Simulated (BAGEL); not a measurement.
**C2H4OSi (SMILES O=C=C[SiH3]) at B3LYP/def2-SVPD (density fitting with qzvpp-jkfit)**

What is the energy change on altering one bond length of C2H4OSi at B3LYP/def2-SVPD (density fitting with qzvpp-jkfit)? 

Program for the calculation: BAGEL 1.2.2.

2 further runs of the same task are left out: 1 that didn't finish, 1 set aside as unsound or not needed.

**1. The structure to begin with**

The species is C2H4OSi (8 atoms), meant as a singlet with charge 0. SMILES: `O=C=C[SiH3]`. The shape is that of a PBE0-D4/def2-TZVP optimisation.

Bond lengths: O1–C2 1.155 Å, C2–C3 1.307 Å, C3–Si4 1.847 Å, C3–H5 1.084 Å, Si4–H6 1.486 Å, Si4–H7 1.486 Å, Si4–H8 1.484 Å. Angles: O1–C2–C3 178.2°, C2–C3–Si4 120.3°, C2–C3–H5 117.2°, Si4–C3–H5 122.5°, C3–Si4–H6 110.7°, C3–Si4–H7 110.7°, C3–Si4–H8 108.0°, H6–Si4–H7 108.1°, H6–Si4–H8 109.6°, H7–Si4–H8 109.6°.

**2. The energy at B3LYP/def2-SVPD (density fitting with qzvpp-jkfit)**

calc.json

```json
{ "bagel": [

{
  "title": "molecule",
  "basis": "def2-svpd.json",
  "df_basis": "qzvpp-jkfit",
  "angstrom": true,
  "geometry": [
    { "atom": "O", "xyz": [       1.434400,      -1.284900,       1.947200 ] },
    { "atom": "C", "xyz": [       1.186900,      -0.644700,       1.017800 ] },
    { "atom": "C", "xyz": [       0.866900,       0.072100,      -0.027300 ] },
    { "atom": "Si", "xyz": [      -0.904900,       0.278600,      -0.507900 ] },
    { "atom": "H", "xyz": [       1.678700,       0.527300,      -0.583100 ] },
    { "atom": "H", "xyz": [      -1.291100,       1.713700,      -0.489300 ] },
    { "atom": "H", "xyz": [      -1.142900,      -0.245400,      -1.878100 ] },
    { "atom": "H", "xyz": [      -1.735900,      -0.474000,       0.465000 ] }
  ]
},

{ "title": "ks", "xc_func": "b3lyp" },

{ "title": "print", "file": "orbitals.molden", "orbitals": true }

]}
```

The basis set def2-SVPD is read from a file made from the Basis Set Exchange's data (not shown).

Run with:

```bash
$ BAGEL_NUM_THREADS=1 BAGEL calc.json > calc.out
```

Standard output:

```text
* using 1 threads per process

  ===============================================================
  ===============================================================

  *** Geometry ***

  { "atom" : "O", "xyz" : [      2.710623,     -2.428109,      3.679675 ] },
  { "atom" : "C", "xyz" : [      2.242916,     -1.218306,      1.923363 ] },
  { "atom" : "C", "xyz" : [      1.638204,      0.136249,     -0.051590 ] },
  { "atom" : "Si", "xyz" : [     -1.710013,      0.526478,     -0.959792 ] },
  { "atom" : "H", "xyz" : [      3.172283,      0.996453,     -1.101899 ] },
  { "atom" : "H", "xyz" : [     -2.439825,      3.238424,     -0.924643 ] },
  { "atom" : "H", "xyz" : [     -2.159768,     -0.463739,     -3.549095 ] },
  { "atom" : "H", "xyz" : [     -3.280376,     -0.895730,      0.878723 ] },

  Number of auxiliary basis functions:      427

  Since a DF basis is specified, we compute 2- and 3-index integrals:
    o Being stored without compression. Storage requirement is 0.048 GB

  Number of basis functions:      119
  Number of electrons      :       38

    * METHOD: MOLECULE                             0.20

  *** Kohn-Sham DFT ***

    * Removing 13503 points whose weight is below 1.00e-10
    * Grid points: 105745

  === Nuclear Repulsion ===
   136.9770011334

       - DIIS with orbital gradients will be used.

  === KS iteration (b3lyp / def2-svpd.json) ===
      0       -411.93337206          0.10880028           0.50
      1       -389.08435245          0.12982689           0.49
      2       -296.74668659          0.24193434           0.49
      3       -422.34642081          0.09405822           0.48
      4       -441.91867605          0.04486435           0.48
      5       -441.65103321          0.05001594           0.49
      6       -442.90852930          0.01960416           0.49
      7       -442.80504005          0.02267462           0.49
      8       -442.87588462          0.02005096           0.49
      9       -443.02341590          0.01326916           0.49
     10       -443.13130796          0.00194277           0.48
     11       -443.13290371          0.00101192           0.49
     12       -443.13348419          0.00011581           0.48
     13       -443.13349090          0.00004039           0.48
     14       -443.13349179          0.00000691           0.48
     15       -443.13349182          0.00000281           0.48
     16       -443.13349182          0.00000084           0.48
     17       -443.13349182          0.00000017           0.48
     18       -443.13349182          0.00000012           0.48
     19       -443.13349182          0.00000004           0.48
     20       -443.13349182          0.00000002           0.48
     21       -443.13349182          0.00000000           0.48
    * SCF iteration converged.

    * Permanent dipole moment:
           (   -0.039714,    -0.322599,     0.451113) a.u.

    * METHOD: KS                                  11.23

    * METHOD: PRINT                                0.02

  ===============================================================
```

It took 12 s on 1 thread of Arm Neoverse V2, shared host; peak memory 0.57 GiB.

**3. The distorted shape**

dft.json

```json
{ "bagel": [

{
  "title": "molecule",
  "basis": "def2-svpd.json",
  "df_basis": "qzvpp-jkfit",
  "angstrom": true,
  "geometry": [
    { "atom": "O", "xyz": [       1.530402,      -1.499944,       2.260736 ] },
    { "atom": "C", "xyz": [       1.282902,      -0.859744,       1.331336 ] },
    { "atom": "C", "xyz": [       0.866900,       0.072100,      -0.027300 ] },
    { "atom": "Si", "xyz": [      -0.904900,       0.278600,      -0.507900 ] },
    { "atom": "H", "xyz": [       1.678700,       0.527300,      -0.583100 ] },
    { "atom": "H", "xyz": [      -1.291100,       1.713700,      -0.489300 ] },
    { "atom": "H", "xyz": [      -1.142900,      -0.245400,      -1.878100 ] },
    { "atom": "H", "xyz": [      -1.735900,      -0.474000,       0.465000 ] }
  ]
},

{ "title": "ks", "xc_func": "b3lyp" },

{ "title": "print", "file": "orbitals.molden", "orbitals": true }

]}
```

The basis set def2-SVPD is read from a file made from the Basis Set Exchange's data (not shown).

Run with:

```bash
$ BAGEL_NUM_THREADS=1 BAGEL dft.json > dft.out
```

Standard output:

```text
* using 1 threads per process

  ===============================================================
  ===============================================================

  *** Geometry ***

  { "atom" : "O", "xyz" : [      2.892041,     -2.834483,      4.272172 ] },
  { "atom" : "C", "xyz" : [      2.424333,     -1.624681,      2.515860 ] },
  { "atom" : "C", "xyz" : [      1.638204,      0.136249,     -0.051590 ] },
  { "atom" : "Si", "xyz" : [     -1.710013,      0.526478,     -0.959792 ] },
  { "atom" : "H", "xyz" : [      3.172283,      0.996453,     -1.101899 ] },
  { "atom" : "H", "xyz" : [     -2.439825,      3.238424,     -0.924643 ] },
  { "atom" : "H", "xyz" : [     -2.159768,     -0.463739,     -3.549095 ] },
  { "atom" : "H", "xyz" : [     -3.280376,     -0.895730,      0.878723 ] },

  Number of auxiliary basis functions:      427

  Since a DF basis is specified, we compute 2- and 3-index integrals:
    o Being stored without compression. Storage requirement is 0.048 GB

  Number of basis functions:      119
  Number of electrons      :       38

    * METHOD: MOLECULE                             0.21

  *** Kohn-Sham DFT ***

    * Removing 12891 points whose weight is below 1.00e-10
    * Grid points: 106357

  === Nuclear Repulsion ===
   128.2964078539

       - DIIS with orbital gradients will be used.

  === KS iteration (b3lyp / def2-svpd.json) ===
      0       -421.16098894          0.08507965           0.49
      1       -405.46603987          0.12452670           0.48
      2       -379.36789207          0.13912106           0.48
      3       -418.73509294          0.12736482           0.49
      4       -425.51597629          0.10490729           0.49
      5       -439.73375689          0.06651510           0.49
      6       -436.95869569          0.07381990           0.49
      7       -424.66304017          0.11698918           0.50
      8       -442.78557078          0.01905364           0.49
      9       -441.88346065          0.04449383           0.49
     10       -443.04774572          0.00337829           0.49
     11       -443.05268871          0.00195107           0.49
     12       -443.05460476          0.00087092           0.49
     13       -443.05503619          0.00022537           0.49
     14       -443.05506655          0.00004774           0.49
     15       -443.05506786          0.00002017           0.49
     16       -443.05506808          0.00000673           0.49
     17       -443.05506811          0.00000241           0.49
     18       -443.05506811          0.00000055           0.49
     19       -443.05506811          0.00000010           0.49
     20       -443.05506811          0.00000005           0.49
     21       -443.05506811          0.00000001           0.50
     22       -443.05506811          0.00000001           0.49
    * SCF iteration converged.

    * Permanent dipole moment:
           (   -0.217219,    -0.056917,     0.057403) a.u.

    * METHOD: KS                                  11.76

    * METHOD: PRINT                                0.02

  ===============================================================
```

Run time: 12 s. Hardware: 1 thread of Arm Neoverse V2, shared host; peak memory 0.57 GiB.

**4. Summary of results**

At B3LYP/def2-SVPD (density fitting with qzvpp-jkfit):

```
                                                         quantity          value
                                        first shape: total energy  -443.13349 Eh
                                       first shape: dipole moment         1.41 D
                                         first shape: HOMO energy       -7.07 eV
                                         first shape: LUMO energy       -1.29 eV
                                       first shape: HOMO–LUMO gap        5.79 eV
                                    distorted shape: total energy  -443.05507 Eh
                                   distorted shape: dipole moment         0.59 D
                                     distorted shape: HOMO energy       -6.26 eV
                                     distorted shape: LUMO energy       -1.99 eV
                                   distorted shape: HOMO–LUMO gap        4.28 eV
energy change with the C2–C3 bond stretched from 1.307 to 1.699 Å       2.134 eV
```

With the C2–C3 bond stretched from 1.307 to 1.699 Å the energy rises by 2.13 eV (49 kcal/mol). The first shape isn't relaxed at this level, so the change isn't measured from a minimum.
